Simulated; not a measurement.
# NiTe3: the cost of one run

Method: DFT PBE, scalar-relativistic, plane waves, PAW.

**1. The system as given**

Symmetry: Pm-3m, No. 221, cubic system. The conventional cell has a = 5.154 Å, b = 5.154 Å, c = 5.154 Å, α = 90.00°, β = 90.00°, γ = 90.00°. Ni (site symmetry m-3m) is surrounded by 6 Te at 2.58 Å. Around Te (site symmetry 4/mmm) lie 2 Ni at 2.58 Å.

Coordinates:

```
Ni Te
1.0
     5.15448    0.00000    0.00000
     0.00000    5.15448    0.00000
     0.00000    0.00000    5.15448
Ni Te
1 3
Cartesian
  0.0000 0.0000 0.0000
  2.5772 0.0000 0.0000
  0.0000 2.5772 0.0000
  0.0000 0.0000 2.5772
```

(A quick probe on a coarse mesh, which set the mesh and smearing, is not shown.)

**3. Relaxing cell and atoms**

The input, input.yaml:

```yaml
crystal:
  lattice:
    - [5.1544817205, 0.0, 0.0]
    - [0.0, 5.1544817205, 0.0]
    - [0.0, 0.0, 5.1544817205]
  atoms:
    - { symbol: Ni, position: [0.0, 0.0, 0.0] }
    - { symbol: Te, position: [0.5, 0.0, 0.0] }
    - { symbol: Te, position: [0.0, 0.5, 0.0] }
    - { symbol: Te, position: [0.0, 0.0, 0.5] }
basis:
  ecutwfc: 420
kpoints:
  mp_grid: { grid: [10, 10, 10] }
hamiltonian:
  xc: pbe
scf:
  occupations: { method: gaussian, width: 0.1 }
output:
  forces: true
  stress: true
  eigenvalues: true
relax:
  adjacent_minimum: "off"
  f_tol: 0.01
  max_steps: 80
  cell: { stress_tol: 0.05 }
```

Command:

```console
$ dft run input.yaml --threads 1 --pin off --max-ram 2560MiB --backend cpu --events-out ev --progress --plain --runs-dir out
```

Q: Estimate wall time and peak memory on 1 thread of Arm Neoverse V1, shared host.

About 93 s, with a peak of 0.54 GiB.
